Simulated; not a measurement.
# ThOs2: the cost of one run

Program: an electronic-structure code. Level of theory: DFT with U by linear response, scalar-relativistic, plane waves, PAW. These are calculated values, not measurements.

### Step 1. The structure to begin with

Symmetry: Fd-3m, No. 227, cubic system. Conventional cell: a = 7.715 Å, b = 7.715 Å, c = 7.715 Å, α = 90.00°, β = 90.00°, γ = 90.00°. Around Th (site symmetry -43m) lie 12 Os at 3.20 Å and 4 Th at 3.34 Å. Os (site symmetry -3m) has 6 Os at 2.73 Å as nearest neighbours.

Structure file:

```cif
data_structure
_symmetry_space_group_name_H-M 'P 1'
_symmetry_Int_Tables_number 1
_cell_length_a 5.4553
_cell_length_b 5.4553
_cell_length_c 5.4553
_cell_angle_alpha 60.000
_cell_angle_beta 60.000
_cell_angle_gamma 60.000
_cell_volume 114.80
loop_
_atom_site_label
_atom_site_type_symbol
_atom_site_fract_x
_atom_site_fract_y
_atom_site_fract_z
_atom_site_occupancy
Th1 Th 0.75000 0.75000 0.75000 1
Th2 Th 0.50000 0.50000 0.50000 1
Os1 Os 0.12500 0.12500 0.12500 1
Os2 Os 0.62500 0.12500 0.12500 1
Os3 Os 0.12500 0.62500 0.12500 1
Os4 Os 0.12500 0.12500 0.62500 1
```

At PBE, an earlier run found 0.65 GPa for this cell of 19.134 Å³/atom (6×6×6 mesh), a metal on this mesh.

All runs below keep this geometry.

### Step 2. PBE, one shot, started from U = 0, 2×2×2 q-mesh, all-electron orthogonalised atomic projectors

input.yaml

```yaml
crystal:
  lattice:
    - [0.0, 3.8575004176, 3.8575004176]
    - [3.8575004176, 0.0, 3.8575004176]
    - [3.8575004176, 3.8575004176, 0.0]
  atoms:
    - { symbol: Th, position: [0.75, 0.75, 0.75] }
    - { symbol: Th, position: [0.5, 0.5, 0.5] }
    - { symbol: Os, position: [0.125, 0.125, 0.125] }
    - { symbol: Os, position: [0.625, 0.125, 0.125] }
    - { symbol: Os, position: [0.125, 0.625, 0.125] }
    - { symbol: Os, position: [0.125, 0.125, 0.625] }
basis:
  ecutwfc: 420
  ecutrho_ratio: 4
kpoints:
  mp_grid: { grid: [6, 6, 6] }
hamiltonian:
  xc: pbe
  hubbard:
    sites: [{ species: Th, l: f, u_eff: linear-response }]
    lr: { qmesh: [2, 2, 2] }
scf:
  occupations: { method: gaussian, width: 0.05 }
output:
  forces: true
  stress: true
  eigenvalues: true
  populations: true
  hubbard: { sites: [{ species: Th, l: f }] }
  dos: { projected: true, de: 0.02 }
  write_density: true
  write_potential: true
  elf: true
  volumetric_format: npy
```

On the command line:

```console
> dft run input.yaml --threads 8 --pin off --max-ram 12288MiB --backend cpu --events-out ev --progress --plain --runs-dir out
```

Q: Estimate wall time and peak memory on 8 threads of Arm Neoverse V1, shared host.

About 25 s, with a peak of 1.1 GiB.
